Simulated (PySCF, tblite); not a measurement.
# C6H9AsOP−: geometry, infrared bands and NMR shifts

Aim: predict the infrared bands and NMR shifts of C6H9AsOP− (`C[As](C)[P-]c1ccco1`).

The runs use tblite 0.8.0 and PySCF 2.14.0, with density-fitted response routines of our own; the level of theory stands in each step. All values are computed, except where a source is named. Atoms count from 0, in the outputs and in this text.

## (1) The starting structure

18 atoms, charge -1, multiplicity 1; geometry from: force field or distance geometry start.

Bonds of the start (Å): C0–As1 1.96, As1–C2 1.99, As1–P3 2.27, P3–C4 1.79, C4–C5 1.37, C5–C6 1.38, C6–C7 1.37, C7–O8 1.31, O8–C4 1.32, C0–H9 1.11, C0–H10 1.12, C0–H11 1.11, C2–H12 1.12, C2–H13 1.11, C2–H14 1.09, C5–H15 1.09, C6–H16 1.08, C7–H17 1.08.

## (2) Optimising the geometry with GFN2-xTB

Job settings and geometry (Å):

```
{"job": {"kind": "relax", "xc": "GFN2-xTB", "basis": "xTB"}, "charge": -1, "multiplicity": 1}
C     -3.158900     1.220000     0.023800
As    -1.788300     0.111200    -0.841100
C     -1.596700    -1.096800     0.729100
P     -0.096300     1.465300    -0.150800
C      1.453700     0.586400    -0.298000
C      2.020100    -0.213100     0.656800
C      3.184500    -0.695000     0.088200
C      3.247100    -0.160900    -1.177200
O      2.196700     0.593200    -1.389100
H     -2.872600     1.494800     1.062300
H     -4.125600     0.657900     0.056700
H     -3.315100     2.145000    -0.568300
H     -2.516400    -1.728000     0.813200
H     -1.484800    -0.509100     1.658900
H     -0.719900    -1.733400     0.590300
H      1.640400    -0.421500     1.661900
H      3.902300    -1.362400     0.553300
H      4.021200    -0.347300    -1.908300
```

Run with:

```sh
$ OMP_NUM_THREADS=1 python probes_run.py task.json out
```

One launch serves the whole session: the jobs run in the order shown.

The program printed:

```text
step      E/eV     max force
  0    -722.47014    2.159
  1    -722.63112    1.153
  2    -722.68805    0.837
  3    -722.74077    0.450
  4    -722.76345    0.417
  5    -722.78032    0.334
  6    -722.79129    0.256
  7    -722.80143    0.229
  8    -722.80694    0.192
  9    -722.81081    0.142
 10    -722.81459    0.184
 11    -722.81885    0.222
 12    -722.82271    0.157
 13    -722.82563    0.117
 14    -722.82808    0.116
 15    -722.83016    0.107
 16    -722.83158    0.095
 17    -722.83255    0.100
 18    -722.83346    0.080
 19    -722.83453    0.096
 20    -722.83572    0.083
 21    -722.83686    0.080
 22    -722.83795    0.079
 23    -722.83911    0.103
 24    -722.84038    0.114
 25    -722.84172    0.104
 26    -722.84312    0.118
 27    -722.84458    0.103
 28    -722.84599    0.092
 29    -722.84721    0.081
 30    -722.84828    0.085
 31    -722.84938    0.103
 32    -722.85070    0.110
 33    -722.85213    0.095
 34    -722.85341    0.075
 35    -722.85450    0.072
 36    -722.85551    0.085
 37    -722.85654    0.093
 38    -722.85757    0.082
 39    -722.85853    0.076
 40    -722.85954    0.076
 41    -722.86087    0.093
 42    -722.86273    0.118
 43    -722.86505    0.127
 44    -722.86740    0.108
 45    -722.86933    0.088
 46    -722.87094    0.096
 47    -722.87280    0.107
 48    -722.87544    0.146
 49    -722.87895    0.195
 50    -722.88015    0.244
 51    -722.88629    0.181
 52    -722.88893    0.102
 53    -722.89086    0.086
 54    -722.89173    0.093
 55    -722.89300    0.085
 56    -722.89430    0.094
 57    -722.89609    0.098
 58    -722.89845    0.114
 59    -722.90206    0.178
 60    -722.90719    0.216
 61    -722.91358    0.199
 62    -722.92073    0.165
 63    -722.92890    0.207
 64    -722.93854    0.265
 65    -722.93396    0.656
 66    -722.95820    0.283
 67    -722.96957    0.236
 68    -722.99488    0.295
 69    -723.00414    0.294
 70    -723.02028    0.329
 71    -723.04154    0.291
 72    -723.05313    0.288
 73    -723.04267    0.530
 74    -723.06480    0.229
 75    -723.07001    0.231
 76    -723.08081    0.295
 77    -723.10432    0.281
 78    -723.11729    0.352
 79    -723.13368    0.496
 80    -723.15384    0.394
 81    -723.17278    0.345
 82    -723.18839    0.366
 83    -723.20275    0.280
 84    -723.21333    0.271
 85    -723.22115    0.405
 86    -723.23065    0.389
 87    -723.24413    0.325
 88    -723.25456    0.185
 89    -723.25978    0.220
 90    -723.26340    0.135
 91    -723.26659    0.136
 92    -723.27046    0.104
 93    -723.27178    0.097
 94    -723.27270    0.094
 95    -723.27364    0.098
 96    -723.27599    0.120
 97    -723.27752    0.128
 98    -723.27932    0.129
 99    -723.28173    0.120
100    -723.28530    0.140
101    -723.28932    0.147
102    -723.29142    0.144
103    -723.29298    0.130
104    -723.29393    0.074
105    -723.29506    0.054
106    -723.29574    0.053
107    -723.29635    0.055
108    -723.29677    0.052
109    -723.29734    0.057
110    -723.29797    0.059
111    -723.29841    0.045
112    -723.29865    0.037
113    -723.29883    0.034
114    -723.29903    0.032
115    -723.29928    0.035
116    -723.29956    0.042
117    -723.29992    0.049
118    -723.30053    0.061
119    -723.30154    0.075
120    -723.30285    0.093
121    -723.30418    0.090
122    -723.30545    0.087
123    -723.30676    0.079
124    -723.30814    0.082
125    -723.30924    0.105
126    -723.30986    0.100
127    -723.31068    0.080
128    -723.31127    0.077
129    -723.31190    0.061
130    -723.31267    0.048
131    -723.31317    0.034
132    -723.31336    0.054
133    -723.31362    0.041
134    -723.31378    0.027
135    -723.31404    0.024
136    -723.31415    0.027
137    -723.31427    0.022
138    -723.31433    0.014
139    -723.31437    0.012
140    -723.31440    0.012
141    -723.31442    0.012
142    -723.31443    0.010
143    -723.31445    0.010
```

Relaxation path: (not every step is listed)

```csv
step,energy from step 0 (eV),largest force (eV/Å)
0,0.0000,2.1589
1,-0.1610,1.1534
2,-0.2179,0.8374
3,-0.2706,0.4496
4,-0.2933,0.4169
5,-0.3102,0.3340
6,-0.3211,0.2556
7,-0.3313,0.2291
8,-0.3368,0.1919
21,-0.3667,0.0802
34,-0.3833,0.0752
47,-0.4027,0.1069
60,-0.4370,0.2165
73,-0.5725,0.5301
86,-0.7605,0.3889
99,-0.8116,0.1199
112,-0.8285,0.0374
125,-0.8391,0.1047
138,-0.8442,0.0140
139,-0.8442,0.0118
140,-0.8443,0.0120
141,-0.8443,0.0122
142,-0.8443,0.0101
143,-0.8443,0.0100
```

Distances of close pairs at the start and the end, largest changes first:

```csv
bond,before (Å),after (Å),change (Å)
C7–O8,1.310,1.364,+0.053
C4–O8,1.320,1.362,+0.042
P3–C4,1.788,1.762,-0.026
C2–H12,1.119,1.093,-0.026
C0–H10,1.119,1.093,-0.026
C5–C6,1.383,1.408,+0.026
C0–H9,1.112,1.089,-0.023
C5–H15,1.094,1.072,-0.022
```

The next job starts from the end point, and lists it.

## (3) Infrared spectrum with GFN2-xTB

Job settings and geometry (Å):

```
{"job": {"kind": "ir", "xc": "GFN2-xTB", "basis": "xTB"}, "charge": -1, "multiplicity": 1}
C     -2.990196     1.373795    -0.029137
As    -1.357424     0.412403    -0.606762
C     -1.876969    -1.301857     0.267186
P      0.013239     1.299459     0.979707
C      1.443173     0.476366     0.361829
C      2.757828     0.542008     0.784810
C      3.490630    -0.333954    -0.039113
C      2.603706    -0.887261    -0.908296
O      1.349923    -0.405704    -0.672350
H     -3.059248     1.387898     1.057630
H     -3.886495     0.894625    -0.431069
H     -2.969993     2.406821    -0.378177
H     -2.801722    -1.689290    -0.166886
H     -2.022985    -1.149982     1.336532
H     -1.092535    -2.045847     0.128556
H      3.130180     1.152285     1.584265
H      4.547774    -0.531992     0.003169
H      2.712354    -1.593455    -1.710210
```

The program printed:

```text
mode    cm-1     km/mol
  1      38.9      2.67
  2      66.4      0.67
  3      97.5      1.62
  4     118.3      0.80
  5     147.9      0.77
  6     171.8      4.12
  7     176.8      0.84
  8     218.3      0.62
  9     224.4      4.90
 10     253.9      6.00
 11     417.7     20.58
 12     490.0      5.97
 13     527.4     75.07
 14     548.9      0.13
 15     555.9     56.58
 16     596.1     14.24
 17     643.5      1.95
 18     734.8      8.18
 19     739.7      7.39
 20     776.4     11.73
 21     794.6     50.15
 22     825.8      0.82
 23     829.4     66.48
 24     844.6      4.03
 25     889.3      6.98
 26    1018.5     59.42
 27    1086.8     12.30
 28    1102.3     20.88
 29    1152.9     44.51
 30    1189.5      8.68
 31    1285.7      5.03
 32    1306.7      5.55
 33    1367.1     36.51
 34    1436.6    269.38
 35    1471.6      0.58
 36    1479.3      0.37
 37    1481.1      1.16
 38    1488.4      0.47
 39    1539.8      0.29
 40    2930.9      7.10
 41    2938.8    230.28
 42    2964.4     29.67
 43    2970.9     90.01
 44    2979.7      5.12
 45    2980.5     48.42
 46    3098.8    118.22
 47    3126.9     99.60
 48    3150.9     46.40
```

The strongest bands and the atoms that carry them (share of the mass-weighted mode):

```csv
cm⁻¹,km/mol,atoms
527,75.1,"C2 68 %, As1 16 %"
829,66.5,"H11 25 %, H14 20 %, C0 11 %, H9 10 %"
1018,59.4,"H16 28 %, H15 27 %, O8 21 %"
1437,269.4,"C4 46 %, C5 32 %, C7 10 %"
2939,230.3,"H12 60 %, H10 33 %"
2971,90.0,"H11 53 %, H13 27 %, H9 10 %"
3099,118.2,H16 83 %
3127,99.6,H17 82 %
```

## (4) Nuclear shieldings: PBE0/pcSseg-1

Same as in step 3 but for these lines:

```diff
@@ -1,2 +1,2 @@
-{"job": {"kind": "ir", "xc": "GFN2-xTB", "basis": "xTB"}, "charge": -1, "multiplicity": 1}
+{"job": {"kind": "nmr", "xc": "PBE0", "basis": "pcSseg-1"}, "charge": -1, "multiplicity": 1}
 C     -2.990196     1.373795    -0.029137
```

Level: GIAO PBE0/pcSseg-1 NMR shielding, non-relativistic, gas phase.

The program printed:

```text
coarse grid: 72256 points
cycle   1  E = -2885.3507030012  dE =  4.793e-01  |g| = 9.099e-01  |ddm| = 4.288e+00
cycle   2  E = -2885.3261465245  dE =  2.456e-02  |g| = 8.921e-01  |ddm| = 1.694e+00
cycle   3  E = -2885.4649207970  dE = -1.388e-01  |g| = 1.925e-01  |ddm| = 9.453e-01
cycle   4  E = -2885.4716745710  dE = -6.754e-03  |g| = 7.187e-02  |ddm| = 2.114e-01
cycle   5  E = -2885.4727066329  dE = -1.032e-03  |g| = 1.811e-02  |ddm| = 7.385e-02
cycle   6  E = -2885.4727922070  dE = -8.557e-05  |g| = 5.914e-03  |ddm| = 3.281e-02
cycle   7  E = -2885.4728006521  dE = -8.445e-06  |g| = 2.069e-03  |ddm| = 9.066e-03
final grid: 151808 points
cycle   8  E = -2885.4728573780  dE =  2.342e-06  |g| = 3.728e-03  |ddm| = 6.118e-03
cycle   9  E = -2885.4728478975  dE =  9.480e-06  |g| = 7.266e-03  |ddm| = 1.068e-02
cycle  10  E = -2885.4728608052  dE = -1.291e-05  |g| = 4.451e-04  |ddm| = 7.101e-03
cycle  11  E = -2885.4728608552  dE = -4.997e-08  |g| = 6.712e-05  |ddm| = 5.930e-04
cycle  12  E = -2885.4728608559  dE = -7.130e-10  |g| = 1.890e-05  |ddm| = 7.271e-05
converged SCF energy = -2885.4728608559

GIAO shielding tensors (ppm)
atom      isotropic    diamagn.    paramagn.     s11        s22        s33       span
  0 C      174.469     248.344     -73.875    158.502    173.849    191.057     32.556
  1 As    1438.388    2875.922   -1437.533   1210.258   1520.998   1583.909    373.651
  2 C      160.720     249.634     -88.913    133.474    159.152    189.536     56.062
  3 P      379.435     968.757    -589.323    166.985    426.693    544.627    377.642
  4 C       -1.021     255.619    -256.640   -111.033     15.933     92.038    203.071
  5 C       86.775     254.441    -167.665      8.954    103.419    147.953    138.998
  6 C       70.995     260.550    -189.555    -19.473     75.822    156.636    176.108
  7 C       52.788     247.258    -194.469     -9.498     64.685    103.178    112.675
  8 O       36.978     397.918    -360.940    -57.124    -43.160    211.219    268.343
  9 H       30.794      30.905      -0.111     25.404     29.506     37.472     12.069
 10 H       31.576      30.228       1.349     26.290     28.652     39.788     13.498
 11 H       31.247      30.232       1.015     26.106     28.032     39.603     13.497
 12 H       30.844      31.363      -0.518     25.425     27.402     39.707     14.282
 13 H       31.526      31.572      -0.046     28.473     29.038     37.066      8.593
 14 H       30.599      32.003      -1.403     25.678     29.351     36.769     11.092
 15 H       26.329      34.259      -7.930     23.188     26.174     29.625      6.436
 16 H       25.780      31.808      -6.028     24.686     25.461     27.194      2.508
 17 H       24.868      30.981      -6.113     22.452     23.845     28.306      5.854
```

Wall time 67 s (1 thread of Arm Neoverse V1, shared host); peak memory 1.1 GiB.

The references, computed at this level on geometries of the same kind, shield at (ppm): ¹H TMS 31.72, ¹³C TMS 186.9, ¹⁷O H2O 336.1, ³¹P H3PO4 318.4, ⁷⁵As AsH3 1989. Their shielding less the atom's gives the shift. The references are single molecules in the gas phase, so shifts against H2O, NH3, PH3, H3PO4 or CFCl3 are not on the usual liquid scales and can be off by tens of ppm. Shifts against hydride references such as AlH4− lie on their own scale. Atoms listed in one row are averaged.

```csv
atoms,environment,σ (ppm),δ (ppm)
C4,substituted aromatic carbon next to the ring oxygen,-1.0,187.9
C7,aromatic CH next to the ring oxygen,52.8,134.1
C6,aromatic CH,71.0,115.9
C5,aromatic CH,86.8,100.1
"C0, C2",methyl carbon bonded to As,167.6,19.3
H17,hydrogen on an aromatic CH next to the ring oxygen,24.87,6.85
H16,hydrogen on an aromatic CH,25.78,5.94
H15,hydrogen on an aromatic CH,26.33,5.39
"H9, H10, H11, H12, H13, H14",hydrogen on a methyl carbon bonded to As,31.10,0.62
As1,"arsenic bonded to 2 C, P",1438,550
P3,"phosphorus bonded to C, As",379.4,-61.1
O8,aromatic ring oxygen,37.0,299.1
```

Charges from the same density, by scheme (e):

```csv
atoms,Mulliken,IAO,Hirshfeld,ESP fit
"C0, C2",-0.41,-0.62,-0.21,-0.31
As1,-0.13,0.33,0.06,-0.21
P3,-0.11,-0.38,-0.35,-0.58
C4,0.01,-0.01,-0.03,0.29
C5,-0.19,-0.30,-0.16,-0.42
C6,-0.19,-0.23,-0.13,-0.23
C7,0.11,-0.08,-0.06,-0.23
O8,-0.42,-0.26,-0.07,-0.03
```

Mayer bond orders: C0–As1 0.97, As1–C2 0.93, As1–P3 1.07, P3–C4 1.09, C4–C5 1.45, C5–C6 1.28, C6–C7 1.58, C7–O8 1.02, O8–C4 1.01.

Ring of atoms C4, C5, C6, C7, O8: NICS(0) -9.7, NICS(1) -8.1, NICS(1)zz -19.3 ppm (means of both faces).

Orbitals, density, ELF and potential are computed afterwards from the orbital file.

Frontier orbitals at PBE0/pcSseg-1, with the share of their density that lies nearest to each atom:

```csv
orbital,energy (eV),lies on
HOMO,0.22,"P3 55 %; C5, C7 about 10 % each"
LUMO,4.63,"C4, C7 about 13 % each; P3 12 %; As1 9 %"
```

ELF in a plane through or near 7 of the atoms.

Ten even steps from ' ' (0.00) to '@' (1.00):
```
                                                        
                                                        
                        ::****++..                      
                        ++%%%%%%==                      
              --==..    **@@@@@@++                      
            ..**%%++    ++##==%%++    --==::            
              **%%**--::**::##--==  ::%%@@**..          
        ::....**::..%%--@@..====++..++@@@@##..          
      ++@@%%++%%##==##++%%++==%%++::==%%@@==..          
      @@@@@@##--%%--++--**--++**==--::====--::          
      @@@@@@%%++**  ::++::  ..--++++..    ::::          
      ==%%%%++##%%--::++--    --%%%%==                  
        ....::**##++..==--    ++++--**==                
            ..==**==        ##@@**==@@@@%%              
              ::--::      --@@@@##**@@@@@@..            
                          --@@@@==--@@@@%%              
                            --==..  ==++::              
                                                        
                                                        
                                                        
```
The map spans 14.4 Å across and 9.3 Å up, centred on the molecule. Atoms in the plane (x, y in Å): C2 (1.7, -1.4), P3 (0.2, 1.5), C4 (-1.4, 0.7), C5 (-2.6, 1.1), H9 (3.2, 1.2), H12 (2.6, -2.0), H16 (-4.6, 0.1).

On the surface of density 0.002 e/bohr³ the electrostatic potential runs from -5.35 V near P3 to -2.14 V near H17.

## (5) What came out

| quantity | value |
| --- | --- |
| strongest single infrared mode (GFN2-xTB) | 1437 cm⁻¹, 269 km/mol |
| zero-point energy (GFN2-xTB) | 81.9 kcal/mol |
| ¹³C shifts against TMS (PBE0/pcSseg-1, means over atoms taken as alike) | 187.9, 134.1, 115.9, 100.1, 19.3 ppm |
| ¹H shifts against TMS (PBE0/pcSseg-1, means over atoms taken as alike) | 6.85, 5.94, 5.39, 0.62 ppm |
| ⁷⁵As shifts against AsH3 (PBE0/pcSseg-1) | 550 ppm |
| ³¹P shifts against H3PO4 (PBE0/pcSseg-1) | -61.1 ppm |
| ¹⁷O shifts against H2O (PBE0/pcSseg-1) | 299.1 ppm |

What this shows: Over 143 steps the energy fell by 0.844 eV; of the close pairs, C7–O8 changed most, 1.310 to 1.364 Å. All 48 modes are real, so the xTB geometry is a minimum. The strongest single mode, at 1437 cm⁻¹, moves mainly C4 and C5. Unscaled tight-binding wavenumbers are off by several per cent, some by more. Its intensities can rank the bands wrongly. NICS(1)zz of -19 ppm above the planar ring from C4 marks a diatropic (aromatic) ring current. Spin-orbit coupling is left out, which matters for shieldings and couplings at and beside the heavy atoms. At PBE0/pcSseg-1 the HOMO lies above zero (+0.22 eV), as often for anions in the gas phase: self-interaction error lifts it, or the electron is held by the finite basis alone; counter-ions and solvent are missing.
